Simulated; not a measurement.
# Hf3ZrTe8: further runs on a relaxed guess, part 3 of 3

Aim: for this structure of Hf3ZrTe8, see whether it has a gap, which orbitals make up the states near it and how charge is shared, tighten the relaxation and test it by its phonons.

DFT PBE, scalar-relativistic, plane waves, PAW. Earlier steps stand in the parts before.

### Step 5. Phonons on a q mesh

Input file input.yaml:

```yaml
crystal:
  lattice:
    - [3.9664587516, 0.0, 0.0]
    - [-1.9832293758, 3.435054042, 0.0]
    - [0.0, 0.0, 28.6536678706]
  atoms:
    - { symbol: Zr, position: [0.0, 0.0, 0.5] }
    - { symbol: Hf, position: [0.0, 0.0, 0.7486529874] }
    - { symbol: Hf, position: [0.0, 0.0, 0.0] }
    - { symbol: Hf, position: [0.0, 0.0, 0.2513470126] }
    - { symbol: Te, position: [0.3333333333, 0.6666666667, 0.8107579684] }
    - { symbol: Te, position: [0.3333333333, 0.6666666667, 0.0620859668] }
    - { symbol: Te, position: [0.3333333333, 0.6666666667, 0.3134157149] }
    - { symbol: Te, position: [0.3333333333, 0.6666666667, 0.56304111] }
    - { symbol: Te, position: [0.6666666667, 0.3333333333, 0.9379140332] }
    - { symbol: Te, position: [0.6666666667, 0.3333333333, 0.1892420316] }
    - { symbol: Te, position: [0.6666666667, 0.3333333333, 0.43695889] }
    - { symbol: Te, position: [0.6666666667, 0.3333333333, 0.6865842851] }
basis:
  ecutwfc: 420
kpoints:
  mp_grid: { grid: [12, 12, 2] }
hamiltonian:
  xc: pbe
scf:
  occupations: { method: fermi_dirac, width: 0.15 }
output:
  eigenvalues: true
phonons:
  method: dfpt
  qmesh: [2, 2, 1]
  temperatures: { t_max: 1000, t_step: 100 }
  qpath:
    path:
      - [[0.0, 0.0, 0.0], [0.5, 0.0, 0.0], [0.33333333, 0.33333333, 0.0], [0.0, 0.0, 0.0], [0.0, 0.0, 0.5], [0.5, 0.0, 0.5], [0.33333333, 0.33333333, 0.5], [0.0, 0.0, 0.5]]
      - [[0.5, 0.0, 0.5], [0.5, 0.0, 0.0]]
      - [[0.33333333, 0.33333333, 0.5], [0.33333333, 0.33333333, 0.0]]
    npoints: 8
```

Command:

```
$ dft run input.yaml --threads 4 --pin off --max-ram 8192MiB --backend cpu --events-out ev --progress --plain --runs-dir out
```

Standard output:

```text
Warning: RAYON_NUM_THREADS=4 ignored (pool sized by the plan → 4); use --threads N
band count auto-derived: 134 (N_el = 218.0; filled up to band 109; 131 by the electrons, moments and atoms)
Engine: dft, aarch64-unknown-linux-gnu
Pseudopotentials: kind: paw
Pseudopotential: Zr, paw, valence charge 12, recommended cutoff 420 eV (normal), Zr.paw
Pseudopotential: Hf, paw, valence charge 26, recommended cutoff 420 eV (normal), Hf.paw
Pseudopotential: Te, paw, valence charge 16, recommended cutoff 420 eV (normal), Te.paw
Functional definition: PBE
  parameter kappa = 0.804
  parameter beta = 0.06672455060314922
  exchange = pbe_x(kappa = kappa, mu = beta*pi^2/3)
  correlation = pbe_c(beta = beta)
Crystal: 12 atoms, lattice volume = 390.406 Å³
Basis set: ecut = 420 eV, 7715 PW (Γ), exchange–correlation on 54×54×384 points (8 copies of the dense FFT grid, shifted against one another)
Bands: 134, of which v1, the nominal top of the filled ones, is band 109 counted from 1 (108 counted from 0)
Symmetry: 12 space group operations
k-points: 38 of 288
Non-local potential: Zr, projectors of the file, l = 0: 3, l = 1: 2, l = 2: 2, l = 3: 2
Non-local potential: Hf, projectors of the file, l = 0: 3, l = 1: 2, l = 2: 2, l = 3: 3
Non-local potential: Te, projectors of the file, l = 0: 2, l = 1: 2, l = 2: 2, l = 3: 2
PAW form: soft (Blöchl's): semilocal exchange-correlation on the pseudo side does not see the compensation charge
PAW one-centre angular grid: Zr, 590 points (default); XC on 64 Gauss nodes
PAW one-centre angular grid: Hf, 590 points (default); XC on 64 Gauss nodes
PAW one-centre angular grid: Te, 590 points (default); XC on 64 Gauss nodes
Initial density: superposition of atomic densities (neutral atoms: chi_scale 0, normalization atom), corrected by the library's trained network
Initial wavefunctions: pseudopotential atomic-orbital guess
Functional: x = pbe(κ = 0.804, μ = 0.2195149727645171), c = pbe(β = 0.06672455060314922)
SCF iter   1: F=—  HF=-107197.810958 eV  |F-HF|=—  |Δ(HF+E_count)|=         —  Δρ=1.51e-3  dr2=1.51e-2  ethr=1.77e-3  ⟨swp⟩=5.9  Hψ=18170  notcnv=0  defer=5
preconditioner: auto → LDOS  [metal: Δε(μ)=0.029 eV  Ē_g=10.889 eV  σ=0.150 eV  W_gap=0.05  n_scr=112 (ndim 8)  ℏωp=19.3 eV  f_vac=0.100  D(μ)=3.06/eV (n_scr^D=10)  β→1.0]
SCF iter   2: F=—  HF=-107197.813621 eV  |F-HF|=—  |Δ(HF+E_count)|=   2.66e-3  Δρ=5.88e-4  dr2=3.14e-3  ethr=6.94e-6  ⟨swp⟩=2.2  Hψ=10446  notcnv=0  defer=5
SCF iter   3: F=—  HF=-107197.813092 eV  |F-HF|=—  |Δ(HF+E_count)|=   5.30e-4  Δρ=3.55e-4  dr2=1.59e-3  ethr=1.44e-6  ⟨swp⟩=2.0  Hψ=9055  notcnv=0  defer=5
SCF iter   4: F=—  HF=-107197.812766 eV  |F-HF|=—  |Δ(HF+E_count)|=   3.26e-4  Δρ=1.01e-4  dr2=8.15e-5  ethr=7.29e-7  ⟨swp⟩=3.0  Hψ=9286  notcnv=0  defer=5
SCF iter   5: F=—  HF=-107197.812749 eV  |F-HF|=—  |Δ(HF+E_count)|=   1.63e-5  Δρ=1.78e-5  dr2=5.35e-6  ethr=3.74e-8  ⟨swp⟩=2.0  Hψ=8926  notcnv=0  defer=5
SCF iter   6: F=—  HF=-107197.812946 eV  |F-HF|=—  |Δ(HF+E_count)|=   1.97e-4  Δρ=5.22e-6  dr2=2.16e-7  ethr=2.46e-9  ⟨swp⟩=2.0  Hψ=6041  notcnv=0  defer=5
SCF iter   7: F=—  HF=-107197.812946 eV  |F-HF|=—  |Δ(HF+E_count)|=   1.63e-8  Δρ=2.37e-6  dr2=2.99e-8  ethr=9.92e-11  ⟨swp⟩=2.0  Hψ=9328  notcnv=0  defer=5
SCF iter   8: F=—  HF=-107197.812946 eV  |F-HF|=—  |Δ(HF+E_count)|=   9.34e-9  Δρ=6.20e-7  dr2=1.46e-9  ethr=1.37e-11  ⟨swp⟩=2.0  Hψ=7257  notcnv=0  defer=5
SCF iter   9: F=—  HF=-107197.812946 eV  |F-HF|=—  |Δ(HF+E_count)|=   1.37e-9  Δρ=1.64e-7  dr2=1.89e-10  ethr=1.00e-12  ⟨swp⟩=2.0  Hψ=7693  notcnv=0  defer=5
SCF iter  10: F=-107197.812946 eV  HF=-107197.812946 eV  |F-HF|=5.82e-11  |Δ(HF+E_count)|=  8.73e-11  Δρ=5.30e-8  dr2=7.46e-12  ethr=1.00e-12  ⟨swp⟩=9.9  Hψ=26841  notcnv=0
SCF 1 converged in 10 iterations: F = -107197.812946 eV  dr2 = 7.46e-12
phonons: the bands overlap, so this run is a metal and interpolates without the dipole-dipole term. If the crystal is really an insulator or semiconductor, its LO-TO splitting is missing
NSCF: frozen V_eff on 38 k-points
WARN: eigensolver did not converge (k=16): 1 band(s) unlocked after 20 sweeps at ethr=4.25e-12 eV (storage-precision floor; scheduled 1.00e-12 eV) (lowest unlocked band 133, counted from 0; max residual 5.93e-6 eV among the unlocked bands, 5.93e-6 eV over every band; other slots of this pass that fall short are told together in one closing line; warning suppressed until the next SCF loop or pass starts)
WARN: eigensolver did not converge in 3 slots of this pass, the one above among them; of largest residual over every band (k=24): 1 band(s) unlocked (lowest unlocked band 133, counted from 0; max residual 1.85e-5 eV among the unlocked bands, 1.85e-5 eV over every band); of lowest unlocked band (k=16): band 133
NSCF: frozen V_eff on 86 k-points
DFPT response loops at q = (0, 0, 0) (fractional): preconditioner auto → Kerker (q_TF=auto, 2.476 Å⁻¹) (partly filled bands, converged f_vac=0.099); β = 1.00, the filter's whole step (`scf.mixing.beta` (0.50) is not read by the response loops under this deck's `scf.mixing.preconditioner`; to damp them name `kerker` or `kerker_dos`, under which they read `scf.mixing.beta`, and type it under 1.00, their step now; both keys bind the ground state too); Broyden in place of MSR1
the response loops of the zone centre start from zero, take more passes and end by a threshold: the memory limit or budget leaves too little room for the subspace of the ground state's own states beside the solves, or none could be made (phonons.method)
```

Run time: 52 min. Hardware: 4 threads of Arm Neoverse V1, shared host.

It was stopped at the time limit.

### Step 6. Linear response at Γ

Edit input.yaml of step 5 so:

```diff
@@ -30,9 +30 @@
   method: dfpt
-  qmesh: [2, 2, 1]
-  temperatures: { t_max: 1000, t_step: 100 }
-  qpath:
-    path:
-      - [[0.0, 0.0, 0.0], [0.5, 0.0, 0.0], [0.33333333, 0.33333333, 0.0], [0.0, 0.0, 0.0], [0.0, 0.0, 0.5], [0.5, 0.0, 0.5], [0.33333333, 0.33333333, 0.5], [0.0, 0.0, 0.5]]
-      - [[0.5, 0.0, 0.5], [0.5, 0.0, 0.0]]
-      - [[0.33333333, 0.33333333, 0.5], [0.33333333, 0.33333333, 0.0]]
-    npoints: 8
```

Command:

```
$ dft run input.yaml --threads 4 --pin off --max-ram 8192MiB --backend cpu --events-out ev --progress --plain --runs-dir out
```

Standard output:

```text
Warning: RAYON_NUM_THREADS=4 ignored (pool sized by the plan → 4); use --threads N
band count auto-derived: 134 (N_el = 218.0; filled up to band 109; 131 by the electrons, moments and atoms)
Engine: dft, aarch64-unknown-linux-gnu
Pseudopotentials: kind: paw
Pseudopotential: Zr, paw, valence charge 12, recommended cutoff 420 eV (normal), Zr.paw
Pseudopotential: Hf, paw, valence charge 26, recommended cutoff 420 eV (normal), Hf.paw
Pseudopotential: Te, paw, valence charge 16, recommended cutoff 420 eV (normal), Te.paw
Functional definition: PBE
  parameter kappa = 0.804
  parameter beta = 0.06672455060314922
  exchange = pbe_x(kappa = kappa, mu = beta*pi^2/3)
  correlation = pbe_c(beta = beta)
Crystal: 12 atoms, lattice volume = 390.406 Å³
Basis set: ecut = 420 eV, 7715 PW (Γ), exchange–correlation on 54×54×384 points (8 copies of the dense FFT grid, shifted against one another)
Bands: 134, of which v1, the nominal top of the filled ones, is band 109 counted from 1 (108 counted from 0)
Symmetry: 12 space group operations
k-points: 86 of 288 (irreducible under 2 space group operations, time reversal used)
Non-local potential: Zr, projectors of the file, l = 0: 3, l = 1: 2, l = 2: 2, l = 3: 2
Non-local potential: Hf, projectors of the file, l = 0: 3, l = 1: 2, l = 2: 2, l = 3: 3
Non-local potential: Te, projectors of the file, l = 0: 2, l = 1: 2, l = 2: 2, l = 3: 2
PAW form: soft (Blöchl's): semilocal exchange-correlation on the pseudo side does not see the compensation charge
PAW one-centre angular grid: Zr, 590 points (default); XC on 64 Gauss nodes
PAW one-centre angular grid: Hf, 590 points (default); XC on 64 Gauss nodes
PAW one-centre angular grid: Te, 590 points (default); XC on 64 Gauss nodes
Initial density: superposition of atomic densities (neutral atoms: chi_scale 0, normalization atom), corrected by the library's trained network
Initial wavefunctions: pseudopotential atomic-orbital guess
Functional: x = pbe(κ = 0.804, μ = 0.2195149727645171), c = pbe(β = 0.06672455060314922)
SCF iter   1: F=—  HF=-107197.810982 eV  |F-HF|=—  |Δ(HF+E_count)|=         —  Δρ=1.51e-3  dr2=1.51e-2  ethr=1.77e-3  ⟨swp⟩=6.0  Hψ=41129  notcnv=0  defer=11
preconditioner: auto → LDOS  [metal: Δε(μ)=0.029 eV  Ē_g=10.889 eV  σ=0.150 eV  W_gap=0.05  n_scr=112 (ndim 8)  ℏωp=19.3 eV  f_vac=0.100  D(μ)=3.06/eV (n_scr^D=10)  β→1.0]
SCF iter   2: F=—  HF=-107197.813623 eV  |F-HF|=—  |Δ(HF+E_count)|=   2.64e-3  Δρ=5.90e-4  dr2=3.17e-3  ethr=6.93e-6  ⟨swp⟩=2.3  Hψ=23878  notcnv=0  defer=11
SCF iter   3: F=—  HF=-107197.813102 eV  |F-HF|=—  |Δ(HF+E_count)|=   5.21e-4  Δρ=3.57e-4  dr2=1.62e-3  ethr=1.45e-6  ⟨swp⟩=2.0  Hψ=20490  notcnv=0  defer=11
SCF iter   4: F=—  HF=-107197.812767 eV  |F-HF|=—  |Δ(HF+E_count)|=   3.35e-4  Δρ=1.02e-4  dr2=8.33e-5  ethr=7.44e-7  ⟨swp⟩=3.0  Hψ=20981  notcnv=0  defer=11
SCF iter   5: F=—  HF=-107197.812748 eV  |F-HF|=—  |Δ(HF+E_count)|=   1.90e-5  Δρ=1.80e-5  dr2=5.53e-6  ethr=3.82e-8  ⟨swp⟩=2.0  Hψ=20215  notcnv=0  defer=11
SCF iter   6: F=—  HF=-107197.812946 eV  |F-HF|=—  |Δ(HF+E_count)|=   1.98e-4  Δρ=5.27e-6  dr2=2.25e-7  ethr=2.54e-9  ⟨swp⟩=2.0  Hψ=13655  notcnv=0  defer=11
SCF iter   7: F=—  HF=-107197.812946 eV  |F-HF|=—  |Δ(HF+E_count)|=   1.51e-8  Δρ=2.37e-6  dr2=2.95e-8  ethr=1.03e-10  ⟨swp⟩=2.0  Hψ=21079  notcnv=0  defer=11
SCF iter   8: F=—  HF=-107197.812946 eV  |F-HF|=—  |Δ(HF+E_count)|=   9.81e-9  Δρ=6.33e-7  dr2=1.56e-9  ethr=1.35e-11  ⟨swp⟩=2.0  Hψ=16496  notcnv=0  defer=11
SCF iter   9: F=—  HF=-107197.812946 eV  |F-HF|=—  |Δ(HF+E_count)|=   1.38e-9  Δρ=1.65e-7  dr2=1.95e-10  ethr=1.00e-12  ⟨swp⟩=2.0  Hψ=17513  notcnv=0  defer=11
SCF iter  10: F=-107197.812946 eV  HF=-107197.812946 eV  |F-HF|=1.46e-11  |Δ(HF+E_count)|=  7.28e-11  Δρ=5.31e-8  dr2=7.51e-12  ethr=1.00e-12  ⟨swp⟩=10.1  Hψ=60831  notcnv=0
SCF 1 converged in 10 iterations: F = -107197.812946 eV  dr2 = 7.51e-12
DFPT response loops at Γ: preconditioner auto → Kerker (q_TF=auto, 2.476 Å⁻¹) (partly filled bands, converged f_vac=0.099); β = 1.00, the filter's whole step (`scf.mixing.beta` (0.50) is not read by the response loops under this deck's `scf.mixing.preconditioner`; to damp them name `kerker` or `kerker_dos`, under which they read `scf.mixing.beta`, and type it under 1.00, their step now; both keys bind the ground state too); Broyden in place of MSR1
the run's response loops start from zero, take more passes and end by a threshold: the memory limit or budget leaves too little room for the subspace of the ground state's own states beside the solves, or none could be made (phonons.method)
```

It took 17 min on 4 threads of Arm Neoverse V1, shared host.

The run hit its time limit, so its numbers aren't used.

### Step 7. Results

What follows sums up all 3 parts.

| quantity | value |
| --- | --- |
| gap | none (metal) |
| states at the Fermi level | 2.36 per eV per cell |

**Reading.** There is no gap at this level. Of the projected weight within 0.25 eV of the Fermi level, the largest part is Hf 5d (39 %) and Te 5p (39 %). These runs have no spin-orbit coupling; with Hf, Te it would split and shift bands. Layers here are held mostly by dispersion, which this level lacks, so their spacing and the stiffness across them are unreliable there.
